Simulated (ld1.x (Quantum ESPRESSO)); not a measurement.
# Pseudopotential generation for bromine: ultrasoft, LDA (PW92)

Aim: build the potential from the settings below, then test how well it stands in for the atom: other configurations, scattering, ghost states and the plane-wave cutoff that it needs.

The numbers are computed with ld1.x (Quantum ESPRESSO) 7.5 (LDA (PW92), scalar-relativistic, spin-unpolarised reference atom).

## (1) Settings

The settings as typed:

* element: bromine (Br, Z = 35)
* type: ultrasoft
* frozen core: [Ar]
* valence charge: 17
* reference configuration: 3d10 4s2 4p5
* partial waves: 4s (bound): rcut 1.25, rcutus 1.60 bohr; 4s channel at 3.55 Ry: rcut 1.25, rcutus 1.60 bohr; 4p (bound): rcut 0.95, rcutus 1.30 bohr; 4p channel at 1.6 Ry: rcut 0.95, rcutus 1.30 bohr; 3d (bound): rcut 0.55, rcutus 0.70 bohr; 3d channel at -3.1 Ry: rcut 0.55, rcutus 0.70 bohr
* local potential: all-electron potential smoothed inside 0.65 bohr (lloc = -1)
* core correction: not asked for
* augmentation charge: PSQ, inside the norm-conserving radii

An earlier all-electron run gives the scale for the radii.

All-electron outer shells of the reference configuration (LDA (PW92), scalar-relativistic, ld1.x):

```json
{"shell": "3s", "level (eV)": "-237.19", "outermost node (bohr)": "0.23", "outermost maximum (bohr)": "0.48"}
{"shell": "3p", "level (eV)": "-173.21", "outermost node (bohr)": "0.21", "outermost maximum (bohr)": "0.48"}
{"shell": "3d", "level (eV)": "-67.00", "outermost node (bohr)": "–", "outermost maximum (bohr)": "0.43"}
{"shell": "4s", "level (eV)": "-20.32", "outermost node (bohr)": "0.67", "outermost maximum (bohr)": "1.41"}
{"shell": "4p", "level (eV)": "-8.00", "outermost node (bohr)": "0.70", "outermost maximum (bohr)": "1.66"}
```

## (2) Generating the potential

Br.in

```
 &input
   title='Br', zed=35., rel=1, dft='PW', iswitch=3,
   config='[Ar] 3d10 4s2 4p5',
   nld=3, rlderiv=1.75, eminld=-7.0, emaxld=5.0, deld=0.02
 /
 &inputp
   pseudotype=3, tm=.true., lloc=-1, rcloc=0.65,
   nlcc=.false.,
   which_augfun='PSQ', rmatch_augfun_nc=.true.,
   file_pseudopw='Br.UPF', file_wfcaegen='ae.wfc', file_wfcncgen='nc.wfc', file_beta='beta', file_chi='chi', file_wfcusgen='us.wfc'
 /
6
4S  1  0   2.00   0.00  1.25  1.60  0.0
4S  1  0   0.00   3.55  1.25  1.60  0.0
4P  2  1   5.00   0.00  0.95  1.30  0.0
4P  2  1   0.00   1.60  0.95  1.30  0.0
3D  3  2  10.00   0.00  0.55  0.70  0.0
3D  3  2   0.00  -3.10  0.55  0.70  0.0
 &test
   configts(1)='3d10 4s2 4p5'
 /
```

On the command line:

```sh
$ ld1.x < Br.in > Br.out
```

What the program wrote to Br.out (without the banner and most projector matrices):

```text
     Program LD1 v.7.5
     --------------------------- All-electron run ----------------------------

     Br
     scalar relativistic calculation

     atomic number is 35.00
     dft =PW   lsd =0 sic =0 latt =0  beta=0.20 tr2=1.0E-14
     Exchange-correlation= PW
                           (   1   4   0   0   0   0   0)
     mesh =1213 r(mesh) =  98.95369 a.u. xmin = -7.00 dx = 0.01250
     1 Ry =  13.60569312 eV, c = 137.03599908

     n l     nl                  e(Ry)          e(Ha)          e(eV)
     1 0     1S 1( 2.00)      -977.2323      -488.6162    -13295.9230
     2 0     2S 1( 2.00)      -127.1924       -63.5962     -1730.5412
     2 1     2P 1( 6.00)      -112.2948       -56.1474     -1527.8491
     3 0     3S 1( 2.00)       -17.4334        -8.7167      -237.1933
     3 1     3P 1( 6.00)       -12.7305        -6.3652      -173.2070
     3 2     3D 1(10.00)        -4.9243        -2.4621       -66.9981
     4 0     4S 1( 2.00)        -1.4935        -0.7467       -20.3201
     4 1     4P 1( 5.00)        -0.5882        -0.2941        -8.0025

     final scf error:  6.0E-15 reached in  28 iterations

     Etot =   -5206.230783 Ry,   -2603.115391 Ha,  -70834.378358 eV

     Ekin =    5317.037020 Ry,    2658.518510 Ha,   72341.974020 eV
     Encl =  -12560.636766 Ry,   -6280.318383 Ha, -170896.169273 eV
     Eh   =    2214.854159 Ry,    1107.427080 Ha,   30134.626002 eV
     Exc  =    -177.485196 Ry,     -88.742598 Ha,   -2414.809107 eV

     normalization and overlap integrals

     s(1S/1S) =  1.000000  <r> =   0.0428  <r2> =    0.0025  r(max) =   0.0279
     s(2S/2S) =  1.000000  <r> =   0.1898  <r2> =    0.0425  r(max) =   0.1604
     s(2P/2P) =  1.000000  <r> =   0.1656  <r2> =    0.0336  r(max) =   0.1280
     s(3S/3S) =  1.000000  <r> =   0.5526  <r2> =    0.3514  r(max) =   0.4817
     s(3P/3P) =  1.000000  <r> =   0.5649  <r2> =    0.3742  r(max) =   0.4817
     s(3D/3D) =  1.000000  <r> =   0.5909  <r2> =    0.4336  r(max) =   0.4305
     s(4S/4S) =  1.000000  <r> =   1.6697  <r2> =    3.2053  r(max) =   1.4115
     s(4P/4P) =  1.000000  <r> =   2.1027  <r2> =    5.2238  r(max) =   1.6606

     ------------------------ End of All-electron run ------------------------

     --------------------- Generating US pseudopotential ---------------------

      Generating local potential from pseudized AE potential:
      Matching radius rcloc =   0.6500

      Local pseudo, rcloc= 0.650 Estimated cut-off energy=    57.52 Ry
      Wfc-us  4S rcutus= 1.599  Estimated cut-off energy=    18.18 Ry
      Wfc-us  4S rcutus= 1.599  Estimated cut-off energy=    31.17 Ry
      Wfc-us  4P rcutus= 1.310  Estimated cut-off energy=    41.37 Ry
      Wfc-us  4P rcutus= 1.310  Estimated cut-off energy=    44.11 Ry
      Wfc-us  3D rcutus= 0.701  Estimated cut-off energy=   234.66 Ry
      Wfc-us  3D rcutus= 0.701  Estimated cut-off energy=   243.72 Ry

     Q pseudized with Bessel functions
     Expected ecutrho=    1374.8444 due to l1=  2   l2=  2

     ------------------- End of pseudopotential generation -------------------

     [... the all-electron block is printed once more ...]


     Computing logarithmic derivative in   1.75667
     Computing logarithmic derivative in   1.75667
     Computing the partial wave expansion
     R is outside the sphere for l=    0 j= 0.00
     R is outside the sphere for l=    0 j= 0.00
     R is outside the sphere for l=    1 j= 0.00
     R is outside the sphere for l=    1 j= 0.00
     R is outside the sphere for l=    2 j= 0.00
     R is outside the sphere for l=    2 j= 0.00

     ---------------------- Testing the pseudopotential ----------------------

     Br
     scalar relativistic calculation

     atomic number is 35.00   valence charge is 17.00
     dft =PW   lsd =0 sic =0 latt =0  beta=0.20 tr2=1.0E-14
     mesh =1213 r(mesh) =  98.95369 xmin = -7.00 dx = 0.01250

     n l     nl             e AE (Ry)        e PS (Ry)    De AE-PS (Ry)
     3 2     3D   1(10.00)       -4.92427       -4.92436        0.00009
     1 0     4S   1( 2.00)       -1.49350       -1.49350        0.00001
     2 1     4P   1( 5.00)       -0.58817       -0.58817       -0.00000

     eps = 6.3E-18  iter =  6

     Etot =   -5206.230783 Ry,   -2603.115391 Ha,  -70834.378358 eV
     Etotps =  -307.926662 Ry,    -153.963331 Ha,   -4189.555665 eV

     Ekin =     232.521148 Ry,     116.260574 Ha,    3163.611383 eV
     Encl =    -861.882169 Ry,    -430.941085 Ha,  -11726.504304 eV
     Ehrt =     262.518198 Ry,     131.259099 Ha,    3571.742037 eV
     Ecxc =     -30.820049 Ry,     -15.410024 Ha,    -419.328124 eV
     Epseu=      89.736211 Ry,      44.868105 Ha,    1220.923344 eV

     ---------------------- End of pseudopotential test ----------------------
```

It took 2.1 s on 1 thread of Neoverse-V1, shared host. This counts the later configuration tests of the new file too.

All-electron and pseudo partial waves u(r) = r·R(r), from the program's wave files:

| r (bohr) | 4p AE | 4p PS |
| --- | --- | --- |
| 0.080 | 0.2014 | 0.0020 |
| 0.160 | 0.1151 | 0.0083 |
| 0.240 | -0.1116 | 0.0194 |
| 0.320 | -0.2802 | 0.0362 |
| 0.400 | -0.3411 | 0.0596 |
| 0.480 | -0.3113 | 0.0907 |
| 0.560 | -0.2228 | 0.1298 |
| 0.640 | -0.1035 | 0.1771 |
| 0.720 | 0.0269 | 0.2319 |
| 0.800 | 0.1556 | 0.2931 |
| 0.880 | 0.2751 | 0.3587 |
| 0.960 | 0.3814 | 0.4263 |
| 1.040 | 0.4728 | 0.4929 |
| 1.120 | 0.5490 | 0.5558 |
| 1.200 | 0.6108 | 0.6120 |
| 1.280 | 0.6590 | 0.6590 |
| 1.360 | 0.6953 | 0.6953 |
| 1.440 | 0.7207 | 0.7207 |
| 1.520 | 0.7370 | 0.7370 |
| 1.600 | 0.7453 | 0.7453 |
| 1.680 | 0.7468 | 0.7468 |
| 1.760 | 0.7427 | 0.7427 |
| 1.840 | 0.7340 | 0.7340 |
| 1.920 | 0.7216 | 0.7216 |
| 2.000 | 0.7061 | 0.7061 |
| 2.080 | 0.6883 | 0.6883 |

## (3) Configuration tests

Br.test.in

```
 &input
   title='Br', zed=35., rel=1, dft='PW', iswitch=2,
   config='[Ar] 3d10 4s2 4p5'
 /
 &test
   file_pseudo='Br.UPF', nconf=10,
   configts(1)='3d10 4s2 4p5',
   configts(2)='3d10 4s2 4p4',
   configts(3)='3d10 4s2 4p3',
   configts(4)='3d10 4s2 4p2',
   configts(5)='3d10 4s1 4p6',
   configts(6)='3d9 4s2 4p5',
   configts(7)='3d10 4s1 4p5',
   configts(8)='3d10 4s2 4p5.3',
   configts(9)='3d10 4s2 4p5', lsdts(9)=1,
   configts(10)='3d10 4s2 4p4', lsdts(10)=1
 /
```

On the command line:

```sh
$ ld1.x < Br.test.in > Br.test.out
```

Br.test.out, the pseudopotential blocks:

```text
     ---------------------- Testing the pseudopotential ----------------------

     Br
     scalar relativistic calculation

     atomic number is 35.00   valence charge is 17.00
     dft =PW   lsd =0 sic =0 latt =0  beta=0.20 tr2=1.0E-14
     mesh =1213 r(mesh) =  98.95369 xmin = -7.00 dx = 0.01250

     n l     nl             e AE (Ry)        e PS (Ry)    De AE-PS (Ry)
     3 2     3D   1(10.00)       -4.92427       -4.92436        0.00009
     1 0     4S   1( 2.00)       -1.49350       -1.49350        0.00001
     2 1     4P   1( 5.00)       -0.58817       -0.58817       -0.00000

     eps = 6.3E-18  iter =  6

     Etot =   -5206.230783 Ry,   -2603.115391 Ha,  -70834.378358 eV
     Etotps =  -307.926662 Ry,    -153.963331 Ha,   -4189.555665 eV

     Ekin =     232.521148 Ry,     116.260574 Ha,    3163.611383 eV
     Encl =    -861.882169 Ry,    -430.941085 Ha,  -11726.504304 eV
     Ehrt =     262.518198 Ry,     131.259099 Ha,    3571.742037 eV
     Ecxc =     -30.820049 Ry,     -15.410024 Ha,    -419.328124 eV
     Epseu=      89.736211 Ry,      44.868105 Ha,    1220.923344 eV

     ---------------------- End of pseudopotential test ----------------------

     ---------------------- Testing the pseudopotential ----------------------

     Br
     [...]
     n l     nl             e AE (Ry)        e PS (Ry)    De AE-PS (Ry)
     3 2     3D   1(10.00)       -5.74761       -5.75037        0.00277
     1 0     4S   1( 2.00)       -2.24845       -2.24824       -0.00021
     2 1     4P   1( 4.00)       -1.29595       -1.29598        0.00003

     eps = 3.1E-15  iter =  9

     Etot =   -5205.297027 Ry,   -2602.648514 Ha,  -70821.673964 eV
     Etotps =  -306.992740 Ry,    -153.496370 Ha,   -4176.849009 eV
     dEtot_ae =       0.933756 Ry
     dEtot_ps =       0.933922 Ry,   Delta E=      -0.000166 Ry

     [...]
     ---------------------- End of pseudopotential test ----------------------

     ---------------------- Testing the pseudopotential ----------------------

     Br
     [...]
     n l     nl             e AE (Ry)        e PS (Ry)    De AE-PS (Ry)
     3 2     3D   1(10.00)       -6.69413       -6.70172        0.00759  !
     1 0     4S   1( 2.00)       -3.09203       -3.09143       -0.00060
     2 1     4P   1( 3.00)       -2.08953       -2.08969        0.00016

     eps = 6.4E-16  iter = 13

     Etot =   -5203.610901 Ry,   -2601.805451 Ha,  -70798.733053 eV
     Etotps =  -305.306258 Ry,    -152.653129 Ha,   -4153.903252 eV
     dEtot_ae =       2.619882 Ry
     dEtot_ps =       2.620404 Ry,   Delta E=      -0.000522 Ry

     [...]
     ---------------------- End of pseudopotential test ----------------------

     ---------------------- Testing the pseudopotential ----------------------

     Br
     [...]
     n l     nl             e AE (Ry)        e PS (Ry)    De AE-PS (Ry)
     3 2     3D   1(10.00)       -7.74412       -7.75920        0.01508  !
     1 0     4S   1( 2.00)       -4.00557       -4.00437       -0.00120
     2 1     4P   1( 2.00)       -2.95190       -2.95236        0.00046

     eps = 4.9E-15  iter = 19

     Etot =   -5201.095810 Ry,   -2600.547905 Ha,  -70764.513492 eV
     Etotps =  -302.790480 Ry,    -151.395240 Ha,   -4119.674358 eV
     dEtot_ae =       5.134973 Ry
     dEtot_ps =       5.136181 Ry,   Delta E=      -0.001208 Ry

     [...]
     ---------------------- End of pseudopotential test ----------------------

     ---------------------- Testing the pseudopotential ----------------------

     Br
     [...]
     n l     nl             e AE (Ry)        e PS (Ry)    De AE-PS (Ry)
     3 2     3D   1(10.00)       -5.03623       -5.02904       -0.00719  !
     1 0     4S   1( 1.00)       -1.55205       -1.55241        0.00036
     2 1     4P   1( 6.00)       -0.63158       -0.63145       -0.00013

     eps = 4.1E-15  iter = 11

     Etot =   -5205.317840 Ry,   -2602.658920 Ha,  -70821.957134 eV
     Etotps =  -307.013397 Ry,    -153.506699 Ha,   -4177.130065 eV
     dEtot_ae =       0.912943 Ry
     dEtot_ps =       0.913265 Ry,   Delta E=      -0.000322 Ry

     [...]
     ---------------------- End of pseudopotential test ----------------------

     ---------------------- Testing the pseudopotential ----------------------

     Br
     [...]
     n l     nl             e AE (Ry)        e PS (Ry)    De AE-PS (Ry)
     3 2     3D   1( 9.00)       -6.69386       -6.72513        0.03128  !
     1 0     4S   1( 2.00)       -2.44630       -2.43977       -0.00653  !
     2 1     4P   1( 5.00)       -1.42970       -1.43425        0.00455

     eps = 8.4E-15  iter = 12

     Etot =   -5200.443782 Ry,   -2600.221891 Ha,  -70755.642201 eV
     Etotps =  -302.123230 Ry,    -151.061615 Ha,   -4110.595951 eV
     dEtot_ae =       5.787001 Ry
     dEtot_ps =       5.803432 Ry,   Delta E=      -0.016431 Ry

     [...]
     ---------------------- End of pseudopotential test ----------------------

     ---------------------- Testing the pseudopotential ----------------------

     Br
     [...]
     n l     nl             e AE (Ry)        e PS (Ry)    De AE-PS (Ry)
     3 2     3D   1(10.00)       -5.86087       -5.85550       -0.00537  !
     1 0     4S   1( 1.00)       -2.30894       -2.30894       -0.00000
     2 1     4P   1( 5.00)       -1.34374       -1.34344       -0.00030

     eps = 1.9E-15  iter = 15

     Etot =   -5204.338164 Ry,   -2602.169082 Ha,  -70808.627970 eV
     Etotps =  -306.033774 Ry,    -153.016887 Ha,   -4163.801614 eV
     dEtot_ae =       1.892619 Ry
     dEtot_ps =       1.892888 Ry,   Delta E=      -0.000269 Ry

     [...]
     ---------------------- End of pseudopotential test ----------------------

     ---------------------- Testing the pseudopotential ----------------------

     Br
     [...]
     n l     nl             e AE (Ry)        e PS (Ry)    De AE-PS (Ry)
     3 2     3D   1(10.00)       -4.70623       -4.70588       -0.00035
     1 0     4S   1( 2.00)       -1.28899       -1.28903        0.00004
     2 1     4P   1( 5.30)       -0.39674       -0.39674       -0.00000

     eps = 3.2E-15  iter =  8

     Etot =   -5206.378215 Ry,   -2603.189107 Ha,  -70836.384275 eV
     Etotps =  -308.074117 Ry,    -154.037059 Ha,   -4191.561896 eV
     dEtot_ae =      -0.147432 Ry
     dEtot_ps =      -0.147455 Ry,   Delta E=       0.000023 Ry

     [...]
     ---------------------- End of pseudopotential test ----------------------

     ---------------------- Testing the pseudopotential ----------------------

     Br
     [...]
     n l     nl             e AE (Ry)        e PS (Ry)    De AE-PS (Ry)
     3 2     3D   1( 5.00)       -4.92703       -4.92933        0.00230
     1 0     4S   1( 1.00)       -1.51702       -1.51768        0.00065
     2 1     4P   1( 3.00)       -0.61002       -0.61058        0.00056
     3 2     3D   2( 5.00)       -4.91781       -4.91528       -0.00253
     1 0     4S   2( 1.00)       -1.46582       -1.46494       -0.00087
     2 1     4P   2( 2.00)       -0.56269       -0.56197       -0.00072

     eps = 9.7E-15  iter =  8

     Etot =   -5206.242598 Ry,   -2603.121299 Ha,  -70834.539110 eV
     Etotps =  -307.938797 Ry,    -153.969398 Ha,   -4189.720768 eV
     dEtot_ae =      -0.011815 Ry
     dEtot_ps =      -0.012135 Ry,   Delta E=       0.000320 Ry

     [...]
     ---------------------- End of pseudopotential test ----------------------

     ---------------------- Testing the pseudopotential ----------------------

     Br
     [...]
     n l     nl             e AE (Ry)        e PS (Ry)    De AE-PS (Ry)
     3 2     3D   1( 5.00)       -5.75076       -5.75793        0.00717  !
     1 0     4S   1( 1.00)       -2.29768       -2.29867        0.00098
     2 1     4P   1( 3.00)       -1.34317       -1.34440        0.00124
     3 2     3D   2( 5.00)       -5.72995       -5.72624       -0.00371
     1 0     4S   2( 1.00)       -2.18086       -2.17824       -0.00261
     2 1     4P   2( 1.00)       -1.23159       -1.22950       -0.00209

     eps = 7.4E-15  iter = 11

     Etot =   -5205.352399 Ry,   -2602.676200 Ha,  -70822.427344 eV
     Etotps =  -307.049783 Ry,    -153.524891 Ha,   -4177.625117 eV
     dEtot_ae =       0.878383 Ry
     dEtot_ps =       0.876879 Ry,   Delta E=       0.001504 Ry

     [...]
     ---------------------- End of pseudopotential test ----------------------
```

The tests as a table, with energies relative to 3d10 4s2 4p5. Spin-polarised rows fill open shells by Hund's rule and count from the unpolarised reference.

```csv
valence configuration,charge,ΔE all-electron (eV),error AE − PS (meV)
3d10 4s2 4p4,+1,12.704,-2.3
3d10 4s2 4p3,+2,35.645,-7.1
3d10 4s2 4p2,+3,69.865,-16
3d10 4s1 4p6,0,12.421,-4.4
3d9 4s2 4p5,+1,78.736,-224
3d10 4s1 4p5,+1,25.750,-3.7
3d10 4s2 4p5.3,-0.3,-2.006,+0.3
3d10 4s2 4p5 (spin-polarised),0,-0.161,+4.4
3d10 4s2 4p4 (spin-polarised),+1,11.951,+20
```

## (4) Scattering by logarithmic derivatives

Taken from the files of the generation run. The phase is arctan(r·u′/u) with u = r·R, unwrapped, with energies in Ry. A pole is an energy at which the radial function vanishes at the test radius. The pseudo phase is shifted by a multiple of π to meet the all-electron one at the reference energy. Levels narrower than the energy grid can be missing from the poles. The last column is the largest difference on the grid between −1 and +1 Ry.

| channel | radius (bohr) | reference (Ry) | poles AE | poles PS | window around the reference with phases within 0.05 rad (Ry) | largest difference near zero (rad) |
| --- | --- | --- | --- | --- | --- | --- |
| s | 1.76 | -1.49 | 1.85 | 1.85 | the whole range | 0.000 |
| p | 1.76 | -0.59 | 3.75 | 3.75 | the whole range | 0.000 |
| d | 1.76 | -4.92 | -4.85 | -4.85 | the whole range | 0.001 |

Phases (rad) along the scan:

| E (Ry) | d AE | d PS | s AE | s PS |
| --- | --- | --- | --- | --- |
| -7.00 | 1.345 | 1.345 | 1.294 | 1.294 |
| -6.48 | 1.331 | 1.331 | 1.275 | 1.275 |
| -5.96 | 1.310 | 1.310 | 1.251 | 1.251 |
| -5.44 | 1.261 | 1.261 | 1.221 | 1.221 |
| -4.92 | -1.344 | -1.344 | 1.182 | 1.182 |
| -4.40 | -1.772 | -1.772 | 1.128 | 1.127 |
| -3.88 | -1.814 | -1.814 | 1.049 | 1.048 |
| -3.36 | -1.841 | -1.841 | 0.922 | 0.922 |
| -2.84 | -1.866 | -1.866 | 0.699 | 0.698 |
| -2.32 | -1.894 | -1.894 | 0.268 | 0.268 |
| -1.80 | -1.928 | -1.928 | -0.389 | -0.389 |
| -1.28 | -1.970 | -1.970 | -0.905 | -0.905 |
| -0.76 | -2.025 | -2.025 | -1.179 | -1.179 |
| -0.24 | -2.102 | -2.102 | -1.329 | -1.329 |
| 0.28 | -2.216 | -2.216 | -1.422 | -1.422 |
| 0.80 | -2.400 | -2.401 | -1.485 | -1.485 |
| 1.32 | -2.715 | -2.716 | -1.533 | -1.533 |
| 1.84 | -3.211 | -3.213 | -1.570 | -1.570 |
| 2.36 | -3.739 | -3.741 | -1.602 | -1.602 |
| 2.88 | -4.095 | -4.096 | -1.629 | -1.629 |
| 3.40 | -4.303 | -4.304 | -1.655 | -1.655 |
| 3.92 | -4.431 | -4.432 | -1.680 | -1.680 |
| 4.44 | -4.517 | -4.517 | -1.706 | -1.706 |
| 4.96 | -4.578 | -4.579 | -1.732 | -1.732 |

## (5) Plane-wave convergence, by spherical Bessel functions

This step uses the generator's waves and projectors in a separate script. Basis: spherical Bessel functions vanishing at 20 bohr, q² up to the cutoff; potential fixed at the reference.

All-electron valence levels (Ry): 4s -1.4935, 4p -0.5882, 3d -4.9243. The lowest levels of each channel (Ry) by cutoff; the last column sums, over occupied levels, occupation times the distance from the level at 400 Ry. A positive value at high cutoff is not a bound level.

| cutoff (Ry) | s #1 | s #2 | p #1 | p #2 | d #1 | f #1 | Σ f·Δε (mRy) |
| --- | --- | --- | --- | --- | --- | --- | --- |
| 8 | -1.4909 | -0.0316 | -0.5806 | 0.0338 | 0.0709 | 0.1183 | 49992.1 |
| 18 | -1.4942 | -0.0319 | -0.5874 | 0.0336 | 0.0607 | 0.1183 | 49852.3 |
| 35 | -50.5973 | -1.4934 | -2.3517 | -0.5878 | -0.2110 | 0.1183 | 47132.0 |
| 55 | -232.9520 | -1.4935 | -7.3239 | -0.5880 | -1.2105 | 0.1183 | 37136.5 |
| 90 | -465.0826 | -1.4935 | -9.5985 | -0.5882 | -3.4387 | 0.1183 | 14853.5 |
| 140 | -521.6898 | -1.4935 | -10.3634 | -0.5882 | -4.6692 | 0.1183 | 2547.8 |
| 230 | -522.5008 | -1.4935 | -10.5396 | -0.5882 | -4.9204 | 0.1183 | 36.0 |
| 400 | -522.6503 | -1.4935 | -10.5479 | -0.5882 | -4.9240 | 0.1183 | 0.0 |

The sum stays within 10 mRy only somewhere over 300 Ry and within 1 mRy only somewhere over 300 Ry. The sum leaves out empty levels, which can need more. Ghost test: ghost states, bound below the all-electron valence or empty levels of the same l: s at -7111.0 eV, p at -143.5 eV.

## (6) Summary of results

```
                                                quantity                              value
               cutoffs for 10 and 1 mRy, occupied levels        over 300 Ry and over 300 Ry
                                            bound ghosts  s at -7111.02 eV, p at -143.51 eV
         largest test error (AE − PS), unpolarised tests          -224 meV, for 3d9 4s2 4p5
largest phase difference near zero energy, channels read                          0.001 rad
         lowest eigenvalue of the overlap (Bessel basis)                          0.022 (s)
               density cutoff estimated by the generator                            1375 Ry
```

A bound ghost (s, p) makes it unfit for use: electrons can fall into a state that the atom doesn't have. By total energies transferability is fair for so large an energy: the largest error is 224 meV on 78.7 eV, for 3d9 4s2 4p5. The potential is very hard: the looser tolerance needs over 300 Ry. The slowest occupied level is 3d: taken alone it needs over 300 Ry to come within 1 mRy, against 25 Ry for 4s. Near zero energy the phases of the channels with partial waves agree within 0.001 rad. These are tests on the free atom; a crystal test is still owed.
